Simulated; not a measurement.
# CdSn2: relaxing cell and atoms, part 2 of 2

Wanted: the geometry at rest of CdSn2 (a structure type of another compound, with these elements put in), relaxing cell and atoms, and its electronic structure there.

DFT, r2SCAN, no spin polarisation, plane waves, PAW. Relaxing cell and atoms.

## (3) More of the same log

The log, continued:

```text
SCF iter   2: F=-40689.809545 eV  HF=-40689.809544 eV  |F-HF|=8.26e-7  |Δ(HF+E_count)|=   2.57e-4  Δρ=3.52e-5  dr2=1.53e-6  dr2_τ=7.98e-8  ethr=9.36e-9  ⟨swp⟩=3.0  Hψ=4654  notcnv=0
SCF iter   3: F=-40689.809624 eV  HF=-40689.809624 eV  |F-HF|=4.28e-7  |Δ(HF+E_count)|=   7.97e-5  Δρ=2.47e-5  dr2=8.00e-7  dr2_τ=1.31e-8  ethr=1.60e-9  ⟨swp⟩=2.1  Hψ=2632  notcnv=0
SCF iter   4: F=-40689.809624 eV  HF=-40689.809624 eV  |F-HF|=3.31e-9  |Δ(HF+E_count)|=   6.21e-7  Δρ=4.81e-6  dr2=5.96e-8  dr2_τ=1.35e-9  ethr=8.33e-10  ⟨swp⟩=2.0  Hψ=3935  notcnv=0
SCF iter   5: F=-40689.809624 eV  HF=-40689.809624 eV  |F-HF|=4.52e-9  |Δ(HF+E_count)|=   1.51e-8  Δρ=3.23e-6  dr2=2.89e-8  dr2_τ=1.62e-10  ethr=6.20e-11  ⟨swp⟩=2.0  Hψ=2678  notcnv=0
SCF iter   6: F=-40689.809624 eV  HF=-40689.809624 eV  |F-HF|=1.47e-9  |Δ(HF+E_count)|=   6.66e-9  Δρ=1.40e-6  dr2=5.39e-9  dr2_τ=6.39e-11  ethr=7.43e-12  ⟨swp⟩=6.0  Hψ=12287  notcnv=0
SCF 6 converged in 6 iterations: F = -40689.809624 eV  dr2 = 5.39e-9
relax step   6: F+E_penalty+E_count = -40689.80962449 eV  Δ(F+E_penalty+E_count) = -6.071e-5 eV  max|allowed force component| = 2.064e-4 eV/Å  Δτ_max = 0.0011 Å  P = +0.010 GPa  Ω = 157.457 Å³  energy of the carried Pulay correction = -4.926e-3 eV  (6 SCF iters, dr2 threshold 7.13e-9 eV, accepted)
Initial wavefunctions: pseudopotential atomic-orbital guess (no wavefunctions were taken with the density)
iter 1 solved again at ethr=4.96e-8 eV; its pass at ethr=3.10e-3 eV (dr2=4.76e-5 eV) is discarded
SCF iter   1: F=-40689.817201 eV  HF=-40689.817148 eV  |F-HF|=5.29e-5  |Δ(HF+E_count)|=         —  Δρ=2.88e-4  dr2=1.85e-5  dr2_τ=1.68e-4  ethr=4.96e-8  ⟨swp⟩=4.0  Hψ=15381  notcnv=0
SCF iter   2: F=-40689.817217 eV  HF=-40689.817208 eV  |F-HF|=9.39e-6  |Δ(HF+E_count)|=   5.95e-5  Δρ=1.49e-4  dr2=5.07e-6  dr2_τ=4.17e-6  ethr=1.93e-8  ⟨swp⟩=2.0  Hψ=4411  notcnv=0
SCF iter   3: F=-40689.817132 eV  HF=-40689.817131 eV  |F-HF|=2.54e-7  |Δ(HF+E_count)|=   7.63e-5  Δρ=2.21e-5  dr2=1.31e-7  dr2_τ=1.49e-7  ethr=5.28e-9  ⟨swp⟩=2.0  Hψ=4140  notcnv=0
SCF iter   4: F=-40689.817132 eV  HF=-40689.817132 eV  |F-HF|=1.32e-9  |Δ(HF+E_count)|=   2.81e-7  Δρ=2.27e-6  dr2=4.70e-9  dr2_τ=6.46e-10  ethr=1.37e-10  ⟨swp⟩=2.0  Hψ=4252  notcnv=0
SCF iter   5: F=-40689.817132 eV  HF=-40689.817132 eV  |F-HF|=1.31e-10  |Δ(HF+E_count)|=   3.25e-9  Δρ=3.42e-7  dr2=3.36e-10  dr2_τ=1.11e-11  ethr=4.89e-12  ⟨swp⟩=2.0  Hψ=3154  notcnv=0
SCF iter   6: F=-40689.817132 eV  HF=-40689.817132 eV  |F-HF|=0.00e0  |Δ(HF+E_count)|=  7.28e-11  Δρ=1.77e-7  dr2=4.07e-11  dr2_τ=2.02e-12  ethr=1.00e-12  ⟨swp⟩=7.6  Hψ=11251  notcnv=0
SCF 7 converged in 6 iterations: F = -40689.817132 eV  dr2 = 4.07e-11
relax step   7: F+E_penalty+E_count = -40689.81713160 eV  Δ(F+E_penalty+E_count) = -7.507e-3 eV  max|allowed force component| = 2.762e-4 eV/Å  Δτ_max = 0.0000 Å  P = +0.044 GPa  Ω = 157.457 Å³  stress off target by 5.03e-2 GPa  SCF on the basis re-selected at this cell (its energy is not comparable with the rows above)  (6 SCF iters)
basis re-selected at this cell: Δ(F+E_penalty+E_count) = -7.507e-3 eV, ΔP = +0.035 GPa vs the last step (what re-selecting the basis moved, of the pressure what is left beyond the Pulay correction that the steps carried, after the strain that the cell walked since its last selection, with what the two solves' SCF thresholds leave and, on support functions, any second-order correction that the steps lacked; it is no measure of the basis error at this ecutwfc). This SCF's stress stands 5.03e-2 GPa from its target on what of the cell is left free (relax.cell.stress_tol is 5.00e-2 GPa) and its largest allowed force component is 2.76e-4 eV/Å (relax.f_tol is 1.00e-2 eV/Å): not within both, so this SCF does not close the relaxation
Crystal: 6 atoms, lattice volume = 157.579 Å³
iter 1 solved again at ethr=2.21e-9 eV; its pass at ethr=3.10e-3 eV (dr2=2.13e-6 eV) is discarded
SCF iter   1: F=-40689.817125 eV  HF=-40689.817039 eV  |F-HF|=8.58e-5  |Δ(HF+E_count)|=         —  Δρ=3.88e-5  dr2=2.19e-6  dr2_τ=5.42e-5  ethr=2.21e-9  ⟨swp⟩=3.0  Hψ=11929  notcnv=0
preconditioner: auto → Kerker (q_TF=auto, 2.512 Å⁻¹)  [metal: Δε(μ)=0.052 eV  Ē_g=17.808 eV  σ=0.100 eV  W_gap=0.13  n_scr=46 (ndim 8)  ℏωp=26.5 eV  f_vac=0.000  D(μ)=1.74/eV (n_scr^D=12)]
SCF iter   2: F=-40689.817129 eV  HF=-40689.817129 eV  |F-HF|=3.81e-8  |Δ(HF+E_count)|=   9.03e-5  Δρ=1.64e-5  dr2=4.32e-7  dr2_τ=1.84e-8  ethr=2.21e-9  ⟨swp⟩=3.0  Hψ=4422  notcnv=0
SCF iter   3: F=-40689.817129 eV  HF=-40689.817129 eV  |F-HF|=1.99e-9  |Δ(HF+E_count)|=   1.02e-7  Δρ=1.10e-5  dr2=2.38e-7  dr2_τ=5.90e-9  ethr=4.50e-10  ⟨swp⟩=1.4  Hψ=2336  notcnv=0
SCF iter   4: F=-40689.817129 eV  HF=-40689.817129 eV  |F-HF|=8.29e-10  |Δ(HF+E_count)|=   8.03e-8  Δρ=1.74e-6  dr2=7.32e-9  dr2_τ=3.81e-10  ethr=2.48e-10  ⟨swp⟩=2.0  Hψ=3126  notcnv=0
SCF iter   5: F=-40689.817129 eV  HF=-40689.817129 eV  |F-HF|=2.84e-10  |Δ(HF+E_count)|=   1.49e-9  Δρ=7.71e-7  dr2=7.84e-10  dr2_τ=2.94e-11  ethr=6.60e-12  ⟨swp⟩=7.8  Hψ=11634  notcnv=0
SCF 8 converged in 5 iterations: F = -40689.817129 eV  dr2 = 7.84e-10
relax step   8: F+E_penalty+E_count = -40689.81712942 eV  Δ(F+E_penalty+E_count) = +2.179e-6 eV  max|allowed force component| = 1.628e-4 eV/Å  Δτ_max = 0.0001 Å  P = +0.004 GPa  Ω = 157.579 Å³  energy of the carried Pulay correction = -2.482e-5 eV  (5 SCF iters, dr2 threshold 6.34e-9 eV, accepted)
iter 1 solved again at ethr=2.83e-8 eV; its pass at ethr=3.10e-3 eV (dr2=2.72e-5 eV) is discarded
SCF iter   1: F=-40689.817219 eV  HF=-40689.817219 eV  |F-HF|=1.13e-8  |Δ(HF+E_count)|=         —  Δρ=1.75e-6  dr2=1.28e-9  dr2_τ=4.35e-9  ethr=2.83e-8  ⟨swp⟩=4.5  Hψ=16378  notcnv=0
eigensolver tolerance schedule: the retry pair's looser diagonalisation over-reported the residual by 21198.53 of it (diagonalisation noise at 0.24 of the residual, at the tolerance the schedule requests for it); recorded, not acted on — ethr = c·dr2/N_el stays at c = 1.0e-1
SCF iter   2: F=-40689.817156 eV  HF=-40689.817156 eV  |F-HF|=2.90e-9  |Δ(HF+E_count)|=   6.24e-5  Δρ=9.93e-7  dr2=5.19e-10  dr2_τ=2.01e-10  ethr=1.33e-12  ⟨swp⟩=3.0  Hψ=5111  notcnv=0
SCF iter   3: F=-40689.817156 eV  HF=-40689.817156 eV  |F-HF|=1.46e-11  |Δ(HF+E_count)|=   2.95e-9  Δρ=2.90e-7  dr2=1.03e-10  dr2_τ=1.70e-11  ethr=1.00e-12  ⟨swp⟩=2.0  Hψ=4166  notcnv=0
SCF iter   4: F=-40689.817156 eV  HF=-40689.817156 eV  |F-HF|=4.37e-11  |Δ(HF+E_count)|=  7.28e-12  Δρ=1.26e-7  dr2=2.26e-11  dr2_τ=2.60e-12  ethr=1.00e-12  ⟨swp⟩=8.1  Hψ=10851  notcnv=0
SCF 9 converged in 4 iterations: F = -40689.817156 eV  dr2 = 2.26e-11
relax step   9: F+E_penalty+E_count = -40689.81715617 eV  Δ(F+E_penalty+E_count) = -2.675e-5 eV  max|allowed force component| = 1.660e-4 eV/Å  Δτ_max = 0.0000 Å  P = +0.004 GPa  Ω = 157.579 Å³  stress off target by 4.62e-3 GPa  SCF on the basis re-selected at this cell (its energy is not comparable with the rows above)  (4 SCF iters)
basis re-selected at this cell: Δ(F+E_penalty+E_count) = -2.675e-5 eV, ΔP = +0.000 GPa vs the last step (what re-selecting the basis moved, of the pressure what is left beyond the Pulay correction that the steps carried, after the strain that the cell walked since its last selection, with what the two solves' SCF thresholds leave and, on support functions, any second-order correction that the steps lacked; it is no measure of the basis error at this ecutwfc). This SCF's stress stands 4.62e-3 GPa from its target on what of the cell is left free (relax.cell.stress_tol is 5.00e-2 GPa) and its largest allowed force component is 1.66e-4 eV/Å (relax.f_tol is 1.00e-2 eV/Å): within both
SCF converged after 4 iterations
Free energy (F): -40689.817156 eV
Harris-Foulkes:  -40689.817156 eV  (|F-HF|=4.37e-11)
Internal energy: -40689.755305 eV  (E = F + TS)
E sigma→0 (E₀):  -40689.786230 eV
Entropy (-TS):   -0.061851 eV (-10.309 meV/atom)
Fermi energy:    11.322756 eV
--- Per-component energies (eV) ---
  E_band       = -1299.114528
  E_kinetic    = 1752.804049
  E_local      = -10529.842752  (includes V_loc(G=0)·N_el)
  E_nonlocal   = -66.892009
  E_hartree    = 5478.296743
  E_xc         = -1837.472063
  E_vxc        = -913.251302  (∫ρ·V_xc dr)
  E_paw        = -24838.453994  (= ΣΔE_a)
  E_vpaw       = -2560.705017  (= ΣTr[D̂ρ^β])
  E_aug_tail   = 0.000011  (compensation charges beyond the density's cutoff)
  E_vtau       = 62.179143  (kinetic-family band-sum trace: ∫τ·v_τ [+ j·A + Jᵃ·Aᵃ] dr)
  E_ewald      = -10650.007027
  E_core_change = 1.811738  (= ΣΔE_core)
  E_smearing   = -0.061851  (= −TS)
  E_closure    = -0.000000  (closes the sum)
  Σ components = -40689.817156   (vs F -40689.817156, Δ=0.00e0)
--- Forces (eV/Å), atoms counted from 1 ---
  atom   1  Sn    -0.00016600    -0.00016600    -0.00000000
  atom   2  Sn     0.00016600    -0.00016600    -0.00000000
  atom   3  Sn     0.00016600     0.00016600     0.00000000
  atom   4  Sn    -0.00016600     0.00016600     0.00000000
  atom   5  Cd     0.00000000     0.00000000     0.00000000
  atom   6  Cd    -0.00000000    -0.00000000    -0.00000000
  max |Σ_I F_I| component: 5.20e-18 eV/Å
--- Stress (GPa, compression-positive) ---
        0.004622       0.000000       0.000000
        0.000000       0.004622      -0.000000
        0.000000      -0.000000       0.001479
  P = ⅓ Tr σ = 0.0036 GPa (0.036 kbar)
--- Band table (eV; the first three rows and the last of 40) ---
  k-point 0: bands = ["-94.7232", "-94.7196", "-54.9062", "-54.8509", "-54.8499", "-54.8499", "-54.8453", "-54.8453", "-10.9783", "-10.9723", "-10.9552", "-10.9429", "-10.9429", "-10.9282", "-10.9212", "-10.9104", "-10.9104", "-10.9066", "-10.8779", "-10.8779", "-10.8745", "-10.8745", "-10.8743", "-10.8699", "-10.8498", "-10.8495", "-10.8182", "-10.8182", "0.4214", "1.1010", "1.3721", "1.3721", "1.6039", "1.8109", "1.9442", "2.0026", "2.2597", "2.2597", "2.4770", "5.2640", "5.9088", "5.9088", "7.2732", "9.0638", "9.0741", "9.1014", "9.1014", "9.4979", "9.4979", "9.8250", "11.1569", "12.9634", "13.1075", "14.5927", "14.5927", "17.4175", "18.8735", "18.8735"]
  k-point 1: bands = ["-94.7232", "-94.7196", "-54.9062", "-54.8509", "-54.8499", "-54.8499", "-54.8453", "-54.8453", "-10.9823", "-10.9730", "-10.9532", "-10.9413", "-10.9400", "-10.9377", "-10.9189", "-10.9129", "-10.9090", "-10.9076", "-10.8792", "-10.8792", "-10.8760", "-10.8756", "-10.8723", "-10.8674", "-10.8514", "-10.8438", "-10.8172", "-10.8148", "0.5402", "1.1016", "1.3659", "1.3882", "1.6197", "1.8011", "1.9498", "1.9969", "2.2585", "2.2600", "2.4691", "4.7891", "5.5585", "5.9142", "7.6221", "8.4950", "8.8439", "9.2784", "9.3004", "9.7556", "9.8883", "10.7058", "11.6225", "12.2580", "12.3797", "15.4724", "15.5879", "17.1486", "17.8464", "18.5049"]
  k-point 2: bands = ["-94.7232", "-94.7196", "-54.9062", "-54.8509", "-54.8499", "-54.8499", "-54.8453", "-54.8453", "-10.9897", "-10.9728", "-10.9526", "-10.9480", "-10.9436", "-10.9334", "-10.9190", "-10.9146", "-10.9083", "-10.9049", "-10.8845", "-10.8807", "-10.8806", "-10.8735", "-10.8693", "-10.8666", "-10.8558", "-10.8312", "-10.8154", "-10.8076", "0.8810", "1.1085", "1.3538", "1.4266", "1.6527", "1.7781", "1.9626", "1.9834", "2.2556", "2.2606", "2.4522", "3.6860", "5.4084", "5.8919", "7.9580", "8.2980", "8.3487", "9.0161", "9.4522", "10.1453", "11.0411", "11.9278", "12.1392", "12.1568", "12.6961", "15.6346", "16.0998", "16.2392", "17.2900", "17.6461"]
  k-point 39: bands = ["-94.7218", "-94.7210", "-54.8847", "-54.8724", "-54.8481", "-54.8481", "-54.8471", "-54.8471", "-10.9883", "-10.9796", "-10.9572", "-10.9308", "-10.9308", "-10.9302", "-10.9273", "-10.9273", "-10.9154", "-10.9062", "-10.8990", "-10.8922", "-10.8922", "-10.8634", "-10.8601", "-10.8597", "-10.8420", "-10.8420", "-10.8035", "-10.8035", "1.6343", "1.6429", "1.7312", "1.7312", "1.7472", "1.8188", "1.8188", "1.8614", "1.8992", "1.9417", "2.1895", "3.9052", "4.3157", "4.3157", "5.5972", "8.7007", "8.8440", "9.0324", "9.0324", "11.0074", "14.0996", "14.2064", "14.2942", "14.2942", "14.6203", "15.8390", "15.8390", "16.7657", "16.7657", "17.0795"]
--- Relaxed structure (7 steps of the walk, 7 accepted, 2 SCFs on fresh bases) ---
  F+E_penalty+E_count = -40689.81715617 eV   max|allowed force component| = 1.660e-4 eV/Å   (the final SCF, on the basis selected at the relaxed cell)
  cell:  # Å, volume = 157.5789 Å³
    - [-3.7030069336474543e-34, 4.232007924168519e-34, 5.781622990358032]
    - [3.6915528789250285, -3.6915528789250285, 2.890811495179016]
    - [3.6915528789250285, 3.6915528789250285, -2.890811495179016]
  atoms:
    - { symbol: Sn, position: [0.6477481102015396, 0.5, 0.7954962204030789] }
    - { symbol: Sn, position: [0.14774811020153947, 0.20450377959692123, 0.5000000000000001] }
    - { symbol: Sn, position: [0.35225188979846056, 0.5000000000000001, 0.20450377959692123] }
    - { symbol: Sn, position: [0.8522518897984606, 0.7954962204030789, 0.5] }
    - { symbol: Cd, position: [0.25, -3.7972520163511276e-19, 4.7180937649606904e-20] }
    - { symbol: Cd, position: [0.7500000000000001, -3.7972520163511286e-19, 4.718093764960685e-20] }
--- Löwdin populations: 6 sites ---
  site symbol       q [e]
     0     Sn     14.4035
     1     Sn     14.4035
     2     Sn     14.4035
     3     Sn     14.4035
     4     Cd     18.9019
     5     Cd     18.9019
  spilling = 0.006067 (of n_electrons = 96.000000)
--- Bader charges: 6 sites ---
  site symbol  charge [e]  shift [e]
     0     Sn     -0.0084     0.0000
     1     Sn     -0.0085     0.0000
     2     Sn     -0.0084     0.0000
     3     Sn     -0.0084     0.0000
     4     Cd      0.0169     0.0000
     5     Cd      0.0168     0.0000
  estimated error of the sums over rays = 6.4e-4 e
```

Run time: 2.4 min. Hardware: 2 threads of Intel Xeon 6975P-C (Granite Rapids), shared host; peak memory 1.1 GiB.

Step by step:

```
step  energy from step 1 (eV/cell)  largest force component (eV/Å)  pressure (GPa)  volume (Å³)
   1                        0.0000                          0.5005           11.79       136.20
   2                       -0.8140                          0.0999            0.21       157.08
   3                       -0.8267                          0.0362            0.01       157.52
   4                       -0.8329                          0.0151           -0.07       157.70
   5                       -0.8348                          0.0023           -0.04       157.60
   6                       -0.8348                          0.0002            0.01       157.46
   7                       -0.8423                          0.0003            0.04       157.46
   8                       -0.8423                          0.0002            0.00       157.58
   9                       -0.8424                          0.0002            0.00       157.58
```

Step 1 is the start. Steps 7, 9 repeat the geometry before on a plane-wave basis chosen anew for that cell, so the energy can jump there without any move; the table keeps such jumps.

| input's cell | before | after | change |
| --- | --- | --- | --- |
| a (Å) | 5.653 | 5.782 | +2.3 % |
| b (Å) | 5.664 | 5.968 | +5.4 % |
| c (Å) | 5.664 | 5.968 | +5.4 % |
| α (°) | 104.42 | 103.57 | -0.85° |
| β (°) | 119.93 | 118.97 | -0.96° |
| γ (°) | 60.07 | 61.03 | +0.96° |
| volume (Å³/atom) | 22.70 | 26.26 | +15.7 % |

The largest move, 0.14 Å, apart from the change of the cell, is shared by several atoms, Sn3 among them.

## (4) Total and projected density of states

Counts of states in windows (eV from the Fermi level; tetrahedra), total and projected:

```
from    to  total  Cd s  Cd d  Sn s  Sn p
-8.0  -7.0   1.89  0.15  0.16  1.09  0.47
-7.0  -6.0   2.75  0.17  0.15  1.93  0.47
-6.0  -5.0   0.80  0.10  0.02  0.47  0.19
-5.0  -4.0   1.12  0.23  0.02  0.22  0.63
-4.0  -3.0   2.56  0.38  0.05  0.45  1.63
-3.0  -2.0   2.54  0.16  0.03  0.32  1.94
-2.0  -1.0   2.58  0.14  0.03  0.32  1.95
-1.0   0.0   2.83  0.16  0.03  0.35  2.09
 0.0   1.0   2.62  0.24  0.02  0.20  1.93
 1.0   2.0   3.20  0.36  0.03  0.20  2.27
 2.0   3.0   3.58  0.48  0.02  0.12  2.49
 3.0   4.0   3.86  0.42  0.01  0.10  2.73
```

## (5) How the electrons are shared

By element, from the tables in the log (a charge is positive for electrons lost): Löwdin charges also hold the electrons that the projection spills.

```
element  atoms  Bader charge (e)  Bader volume (Å³)  Löwdin charge (e)
     Sn      4             -0.01               28.8              -0.40
     Cd      2             +0.02               21.3              +1.10
```

The Löwdin projection spills 0.6 % of the electrons and depends on the orbitals chosen; where it disagrees with Bader's partition, neither is an observable.

## (6) Real-space fields

Maps in the plane spanned by a and c at height 0.500 along b (axes of the input's cell), one cell: a runs left to right (18 points from zero), c bottom to top (18 points), 119° apart. Near the nuclei they are pseudo-fields.

Valence density. Ten steps from '0' (0.05 e/Å³) to '9' (14.00 e/Å³), finer at the low end (step k begins (100^(k/10) - 1)/99 of the way up):
```
000111000113454311
000000000136776310
000000001368986310
000000002479974200
000000012578752100
000000012455421000
111000012333210000
111000011221100001
111000011111000011
110000112211000011
100001233321000011
000012455421000000
000125787521000000
000247997420000000
001368986310000000
001367763100000000
011345431100011100
001222210001222210
```

ELF. Ten even steps from '0' (0.00) to '9' (0.54):
```
456666654666656666
333333336664114666
211111256640004665
111111366510015663
233322466510156642
566533566544566533
888643566666665346
998643578888753468
998644689998644689
986435788887534689
864356666666534688
533566544566533566
224665101566422333
136651001566311111
256640004665211111
366641146663333333
466665666645666665
567666676567666676
```

Atoms within 0.2 Å of the plane, in fractions of a and c: Sn at (0.65, 0.80), Sn at (0.35, 0.20).

Scans along the contacts give these minima of the density:

```
contact  length (Å)  minimum at (fraction)  density (e/Å³)   ELF
Cd5–Cd6       2.891                   0.50           0.215  0.21
Sn1–Sn3       3.085                   0.50           0.233  0.54
```

## (7) What came out

The summary covers parts 1 to 2.

| quantity | value |
| --- | --- |
| moves | 6 |
| energy gained | 139.1 meV/atom |
| largest move | 0.14 Å (Sn) |
| space group (0.01 Å), before / after | I4/mcm / I4/mcm |
| cell | a = 5.782 Å, b = 5.968 Å, c = 5.968 Å, α = 103.57°, β = 118.97°, γ = 61.03° |
| volume | 26.26 Å³/atom (+15.7 %) |
| pressure at the end | 0.00 GPa |
| formation energy (elements from separate runs) | 0.19 eV/atom |
| character | metal |
| density of states, mean within 0.25 eV of the Fermi level | 2.4 per eV per cell |
| Bader charges | Sn -0.01, Cd +0.02 e |

**Reading.** The volume grew by 15.7 %, and the largest move of an atom is 0.14 Å apart from the change of the cell; the energy fell by 139.1 meV per atom. The run held to 16 symmetry operations, so a lower structure without them is not ruled out. It is a metal; within 0.25 eV of the Fermi level the density of states averages 2.4 per eV per cell, mostly Sn p (74 %). Set against separate runs on the elements (alpha-Sn (diamond), Cd hcp), it forms at 0.19 eV per atom, so at this geometry it is not bound against them. Bader's partition shows almost no charge transfer.
